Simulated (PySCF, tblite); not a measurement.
# C₄H₁₃B₃S: geometry, infrared bands and NMR shifts

Wanted: the infrared bands and NMR shifts of C₄H₁₃B₃S (`BSBCBC(C)C`), by calculation.

The runs use tblite 0.8.0 and PySCF 2.14.0, with density-fitted response routines of our own; the level of theory stands in each step. All values are computed, except where a source is named. Atoms count from 0, in the outputs and in this text.

### Step 1. The starting structure

21 atoms, charge 0, multiplicity 1; geometry from: force field or distance geometry start.

Bonds of the start (Å): B0–S1 1.89, S1–B2 1.87, B2–C3 1.59, C3–B4 1.58, B4–C5 1.59, C5–C6 1.52, C5–C7 1.52, B0–H8 1.19, B0–H9 1.18, B2–H10 1.19, C3–H11 1.11, C3–H12 1.12, B4–H13 1.18, C5–H14 1.12, C6–H15 1.09, C6–H16 1.11, C6–H17 1.11, C7–H18 1.12, C7–H19 1.11, C7–H20 1.10.

### Step 2. Geometry optimisation with GFN2-xTB

The job: settings as JSON, then the geometry in Å.

```
{"job": {"kind": "relax", "xc": "GFN2-xTB", "basis": "xTB"}, "charge": 0, "multiplicity": 1}
B      4.645500     1.050200     0.292800
S      3.032500     0.326500     0.960100
B      1.782000     0.059700    -0.409800
C      0.577000    -0.952800    -0.162400
B     -0.369100    -0.513900     1.030000
C     -1.811300     0.083900     0.727600
C     -2.758100    -0.982800     0.211300
C     -1.765000     1.144400    -0.366100
H      4.598600     1.829800    -0.601500
H      5.650600     1.040100     0.913400
H      2.221400     0.021500    -1.516400
H     -0.020700    -1.105500    -1.081800
H      1.050100    -1.933000     0.111600
H     -0.256100    -1.101700     2.049900
H     -2.159400     0.524300     1.702500
H     -2.234200    -1.796700    -0.299800
H     -3.374800    -1.338600     1.064200
H     -3.432500    -0.512100    -0.539900
H     -2.817900     1.528700    -0.457200
H     -1.489600     0.676500    -1.335000
H     -1.078000     1.968800    -0.139400
```

Command:

```
OMP_NUM_THREADS=1 python probes_run.py task.json out
```

The driver reads the jobs from task.json and runs them one after another.

What it wrote:

```text
step      E/eV     max force
  0    -601.86459    1.929
  1    -602.12882    1.550
  2    -602.39524    0.870
  3    -602.47954    0.713
  4    -602.54663    0.601
  5    -602.58007    0.543
  6    -602.61944    0.433
  7    -602.64101    0.339
  8    -602.65793    0.286
  9    -602.67407    0.353
 10    -602.69119    0.354
 11    -602.70683    0.258
 12    -602.72086    0.311
 13    -602.73638    0.340
 14    -602.75907    0.460
 15    -602.78626    0.440
 16    -602.80590    0.300
 17    -602.81966    0.236
 18    -602.82872    0.189
 19    -602.83515    0.188
 20    -602.84179    0.168
 21    -602.84760    0.153
 22    -602.85333    0.168
 23    -602.85974    0.202
 24    -602.86764    0.216
 25    -602.87630    0.211
 26    -602.88409    0.201
 27    -602.89080    0.194
 28    -602.89725    0.190
 29    -602.90324    0.186
 30    -602.90848    0.155
 31    -602.91265    0.193
 32    -602.91649    0.135
 33    -602.91987    0.106
 34    -602.92211    0.090
 35    -602.92424    0.112
 36    -602.92601    0.106
 37    -602.92768    0.085
 38    -602.92931    0.084
 39    -602.93129    0.123
 40    -602.93395    0.130
 41    -602.93710    0.116
 42    -602.94041    0.144
 43    -602.94365    0.135
 44    -602.94667    0.198
 45    -602.94877    0.129
 46    -602.95108    0.106
 47    -602.95241    0.061
 48    -602.95333    0.069
 49    -602.95415    0.082
 50    -602.95541    0.086
 51    -602.95651    0.062
 52    -602.95747    0.064
 53    -602.95823    0.064
 54    -602.95912    0.068
 55    -602.96029    0.075
 56    -602.96165    0.071
 57    -602.96294    0.067
 58    -602.96392    0.073
 59    -602.96458    0.063
 60    -602.96518    0.058
 61    -602.96574    0.052
 62    -602.96639    0.054
 63    -602.96686    0.049
 64    -602.96752    0.056
 65    -602.96804    0.055
 66    -602.96849    0.042
 67    -602.96883    0.051
 68    -602.96917    0.055
 69    -602.96953    0.052
 70    -602.96985    0.053
 71    -602.97011    0.037
 72    -602.97031    0.039
 73    -602.97050    0.036
 74    -602.97070    0.044
 75    -602.97090    0.040
 76    -602.97108    0.036
 77    -602.97124    0.036
 78    -602.97143    0.037
 79    -602.97168    0.046
 80    -602.97192    0.037
 81    -602.97213    0.035
 82    -602.97234    0.041
 83    -602.97263    0.044
 84    -602.97306    0.062
 85    -602.97358    0.056
 86    -602.97400    0.040
 87    -602.97427    0.040
 88    -602.97448    0.053
 89    -602.97478    0.059
 90    -602.97522    0.053
 91    -602.97564    0.033
 92    -602.97580    0.030
 93    -602.97595    0.028
 94    -602.97612    0.027
 95    -602.97628    0.031
 96    -602.97640    0.027
 97    -602.97651    0.024
 98    -602.97660    0.024
 99    -602.97671    0.034
100    -602.97682    0.032
101    -602.97691    0.020
102    -602.97699    0.019
103    -602.97707    0.026
104    -602.97719    0.042
105    -602.97736    0.041
106    -602.97752    0.031
107    -602.97763    0.028
108    -602.97771    0.026
109    -602.97778    0.025
110    -602.97787    0.021
111    -602.97794    0.014
112    -602.97797    0.011
113    -602.97799    0.009
```

The steps of the relaxation: (not every step is listed)

```csv
step,energy from step 0 (eV),largest force (eV/Å)
0,0.0000,1.9293
1,-0.2642,1.5498
2,-0.5306,0.8702
3,-0.6150,0.7135
4,-0.6820,0.6011
5,-0.7155,0.5431
6,-0.7549,0.4325
7,-0.7764,0.3389
8,-0.7933,0.2864
18,-0.9641,0.1889
28,-1.0327,0.1896
38,-1.0647,0.0836
48,-1.0887,0.0689
58,-1.0993,0.0730
68,-1.1046,0.0549
78,-1.1068,0.0370
88,-1.1099,0.0528
98,-1.1120,0.0242
108,-1.1131,0.0257
109,-1.1132,0.0248
110,-1.1133,0.0209
111,-1.1133,0.0137
112,-1.1134,0.0110
113,-1.1134,0.0091
```

Close pairs (by a distance rule), those that changed most:

```csv
bond,before (Å),after (Å),change (Å)
B0–S1,1.890,1.766,-0.124
S1–B2,1.874,1.803,-0.071
C7–H18,1.125,1.089,-0.035
C3–H12,1.122,1.090,-0.032
C5–H14,1.125,1.096,-0.029
B2–C3,1.593,1.567,-0.026
C6–H17,1.114,1.089,-0.025
C5–C6,1.517,1.541,+0.024
```

The final coordinates are the input of the step that follows.

### Step 3. Harmonic vibrations with GFN2-xTB

The job: settings as JSON, then the geometry in Å.

```
{"job": {"kind": "ir", "xc": "GFN2-xTB", "basis": "xTB"}, "charge": 0, "multiplicity": 1}
B      4.319044     1.049496     0.326593
S      3.291672    -0.329423     0.729458
B      1.811498    -0.126540    -0.279833
C      0.629743    -1.145588    -0.134350
B     -0.345224    -0.609592     0.986116
C     -1.696914     0.140586     0.620565
C     -2.748746    -0.930711     0.273680
C     -1.588612     1.136329    -0.539072
H      3.966076     1.846854    -0.449723
H      5.351756     1.124372     0.864807
H      1.757758     0.783477    -1.013349
H      0.107200    -1.259225    -1.083535
H      1.014900    -2.115063     0.182311
H     -0.080627    -0.816305     2.109453
H     -2.082802     0.691245     1.486086
H     -2.443264    -1.492338    -0.606301
H     -2.874484    -1.628647     1.098406
H     -3.710262    -0.463853     0.066973
H     -2.559837     1.581222    -0.751445
H     -1.234702     0.645799    -1.442219
H     -0.893094     1.934848    -0.290388
```

What it wrote:

```text
mode    cm-1     km/mol
  1      20.6      0.47
  2      34.8      0.14
  3      51.7      1.81
  4      67.5      0.17
  5     156.7      0.50
  6     177.8      0.60
  7     209.4      0.23
  8     230.6      0.10
  9     241.6      0.24
 10     257.9      1.26
 11     291.6      0.98
 12     342.9      0.81
 13     367.1      0.74
 14     507.2      3.06
 15     649.4     14.55
 16     678.7     28.79
 17     719.8     59.98
 18     761.0     27.96
 19     794.4    138.32
 20     796.4     65.13
 21     827.1      8.20
 22     872.4     16.00
 23     914.6     24.41
 24     944.1      5.17
 25     959.7     12.70
 26     989.6     10.52
 27     993.3    124.98
 28    1015.2     58.18
 29    1057.4     42.35
 30    1085.6    543.72
 31    1109.8      4.28
 32    1118.3    106.40
 33    1167.8     32.79
 34    1170.8     76.36
 35    1195.7    109.09
 36    1287.6      3.16
 37    1327.4      1.12
 38    1400.4      0.71
 39    1417.0      0.48
 40    1460.9      0.68
 41    1499.7      0.21
 42    1501.0      2.19
 43    1508.8      3.84
 44    1511.2      5.45
 45    2623.8    109.16
 46    2635.5     57.87
 47    2650.7    132.60
 48    2698.8     99.75
 49    2925.3     54.05
 50    2987.7      9.03
 51    2992.3     35.67
 52    3010.1      7.99
 53    3014.4     98.51
 54    3027.2     24.70
 55    3032.8     39.04
 56    3034.9     40.87
 57    3041.3     46.52
```

The strongest bands and the atoms that carry them (share of the mass-weighted mode):

```csv
cm⁻¹,km/mol,atoms
794,138.3,"H9 39 %, H8 36 %, B0 25 %"
993,125.0,"C3 21 %, B4 17 %, H18 12 %, H10 11 %"
1086,543.7,"H11 26 %, H12 19 %, C3 19 %, H10 18 %"
1118,106.4,"H11 40 %, H10 21 %, B2 19 %"
1196,109.1,"B4 33 %, H14 16 %, C5 13 %"
2624,109.2,H13 92 %
2651,132.6,"H8 61 %, H9 30 %"
2699,99.8,"H9 61 %, H8 27 %, B0 11 %"
```

### Step 4. Shielding tensors: PBE0/pcSseg-1

The job, as its differences from that of step 3:

```diff
@@ -1,2 +1,2 @@
-{"job": {"kind": "ir", "xc": "GFN2-xTB", "basis": "xTB"}, "charge": 0, "multiplicity": 1}
+{"job": {"kind": "nmr", "xc": "PBE0", "basis": "pcSseg-1"}, "charge": 0, "multiplicity": 1}
 B      4.319044     1.049496     0.326593
```

Method: GIAO PBE0/pcSseg-1 NMR shielding, non-relativistic, gas phase.

What it wrote:

```text
coarse grid: 17288 points
cycle   1  E = -632.4112223058  dE =  5.238e-01  |g| = 4.556e-01  |ddm| = 3.871e+00
cycle   2  E = -632.4027912052  dE =  8.431e-03  |g| = 5.027e-01  |ddm| = 8.538e-01
cycle   3  E = -632.4689951019  dE = -6.620e-02  |g| = 4.137e-02  |ddm| = 4.744e-01
cycle   4  E = -632.4693980132  dE = -4.029e-04  |g| = 1.753e-02  |ddm| = 7.072e-02
cycle   5  E = -632.4694792324  dE = -8.122e-05  |g| = 4.084e-03  |ddm| = 2.288e-02
cycle   6  E = -632.4694833301  dE = -4.098e-06  |g| = 1.254e-03  |ddm| = 5.171e-03
final grid: 160040 points
cycle   7  E = -632.5150725877  dE = -6.751e-05  |g| = 1.030e-02  |ddm| = 4.175e-02
cycle   8  E = -632.5150616138  dE =  1.097e-05  |g| = 1.218e-02  |ddm| = 1.996e-02
cycle   9  E = -632.5151004542  dE = -3.884e-05  |g| = 5.682e-04  |ddm| = 1.159e-02
cycle  10  E = -632.5151005456  dE = -9.148e-08  |g| = 1.562e-04  |ddm| = 9.974e-04
cycle  11  E = -632.5151005512  dE = -5.545e-09  |g| = 5.631e-05  |ddm| = 1.994e-04
cycle  12  E = -632.5151005519  dE = -7.382e-10  |g| = 1.048e-05  |ddm| = 5.456e-05
converged SCF energy = -632.5151005519

GIAO shielding tensors (ppm)
atom      isotropic    diamagn.    paramagn.     s11        s22        s33       span
  0 B       24.184     194.917    -170.733    -34.372    -16.171    123.096    157.468
  1 S      300.191    1059.945    -759.754     25.469    108.110    766.994    741.525
  2 B       20.863     194.938    -174.075    -34.677     -7.508    104.775    139.452
  3 C      135.891     258.709    -122.819     59.282    153.076    195.315    136.033
  4 B       11.362     192.958    -181.597    -57.980    -22.287    114.352    172.332
  5 C      157.792     249.827     -92.034    141.245    157.622    174.509     33.264
  6 C      170.260     247.616     -77.356    157.408    165.506    187.865     30.457
  7 C      167.889     249.811     -81.922    155.221    161.879    186.568     31.348
  8 H       24.139      29.547      -5.408     17.965     26.187     28.266     10.301
  9 H       24.135      28.650      -4.516     19.099     26.242     27.064      7.965
 10 H       24.125      32.660      -8.535     19.310     24.463     28.602      9.292
 11 H       28.286      34.737      -6.452     25.480     29.412     29.964      4.484
 12 H       28.562      31.969      -3.407     25.080     28.771     31.835      6.754
 13 H       23.886      31.953      -8.067     18.167     25.596     27.894      9.728
 14 H       29.693      32.762      -3.069     25.457     28.019     35.602     10.144
 15 H       31.135      30.896       0.239     27.071     30.307     36.026      8.955
 16 H       30.681      29.162       1.519     25.874     28.007     38.162     12.288
 17 H       30.505      28.999       1.506     26.756     27.943     36.816     10.061
 18 H       30.573      31.128      -0.556     26.318     28.636     36.763     10.446
 19 H       30.227      33.426      -3.199     26.689     29.255     34.738      8.049
 20 H       30.674      32.864      -2.190     26.528     27.764     37.730     11.201
```

Run time: 60 s. Hardware: 1 thread of Arm Neoverse N1, shared host; peak memory 1 GiB.

Shifts follow as δ = σ(reference) − σ, with reference shieldings (ppm) from runs at the same level and on the same kind of geometry: ¹H TMS 31.72, ¹³C TMS 186.9, ¹¹B BF3·OEt2 100.1, ³³S CS2 504. The references are single molecules in the gas phase. Atoms listed in one row are averaged.

```csv
atoms,environment,σ (ppm),δ (ppm),δ scaled to CDCl3
C3,sp3 CH2 bonded to 2 B,135.9,51.0,47.9
C5,sp3 CH bonded to B,157.8,29.1,26.5
"C6, C7",methyl carbon,169.1,17.9,15.5
H13,hydrogen on a boron bonded to 2 C,23.89,7.83,–
H10,"hydrogen on a boron bonded to C, S",24.12,7.59,–
"H8, H9",hydrogen on a boron bonded to S,24.14,7.58,–
"H11, H12",hydrogen on an sp3 CH2 bonded to 2 B,28.42,3.29,3.21
H14,hydrogen on an sp3 CH bonded to B,29.69,2.02,2.01
"H15, H16, H17, H18, H19, H20",hydrogen on a methyl carbon,30.63,1.08,1.13
B4,"boron bonded to 2 C, H",11.4,88.7,–
B2,"boron bonded to C, S, H",20.9,79.2,–
B0,"boron bonded to S, 2 H",24.2,75.9,–
S1,sulfur bonded to 2 B,300,204,–
```

The scaled column applies a straight-line fit of computed shieldings to shifts measured in CDCl3, with any fitted terms for Cl, Br or S neighbours (root-mean-square error 0.16 ppm for H, 1.9 ppm for C).

The run also stored atomic charges by several schemes (e):

```csv
atoms,Mulliken,IAO,Hirshfeld,ESP fit
B0,0.06,-0.14,0.10,0.30
S1,-0.25,0.12,-0.02,-0.29
B2,0.19,0.03,0.14,0.36
C3,-0.62,-0.54,-0.21,-0.49
B4,0.34,0.21,0.18,0.27
C5,-0.53,-0.23,-0.09,0.37
"C6, C7",-0.24,-0.40,-0.11,-0.47
```

Mayer bond orders: B0–S1 1.23, S1–B2 1.14, B2–C3 1.04, C3–B4 0.99, B4–C5 0.95, C5–C6 1.02, C5–C7 1.04.

### Step 5. What came out

| quantity | value |
| --- | --- |
| strongest single infrared mode (GFN2-xTB) | 1086 cm⁻¹, 544 km/mol |
| zero-point energy (GFN2-xTB) | 104.9 kcal/mol |
| ¹³C shifts against TMS (PBE0/pcSseg-1, means over atoms taken as alike) | 51.0, 29.1, 17.9 ppm |
| ¹H shifts against TMS (PBE0/pcSseg-1, means over atoms taken as alike) | 7.83, 7.59, 7.58, 3.29, 2.02, 1.08 ppm |
| ¹¹B shifts against BF3·OEt2 (PBE0/pcSseg-1) | 88.7, 79.2, 75.9 ppm |
| ³³S shifts against CS2 (PBE0/pcSseg-1) | 204 ppm |

Relaxing lowered the energy by 1.113 eV in 113 steps; the close pair that moved most is B0–S1, from 1.890 to 1.766 Å. No mode is imaginary among the 57: a minimum at this level. The strongest single mode, at 1086 cm⁻¹, has its largest shares on H11, H12, C3 and H10 (the list is cut at 4 atoms). GFN2-xTB is a fitted tight-binding method: band positions and strengths are rough. Its intensities can rank the bands wrongly. At PBE0/pcSseg-1: Shielding is most anisotropic at S1 (span 742 ppm, paramagnetic term -760 ppm).
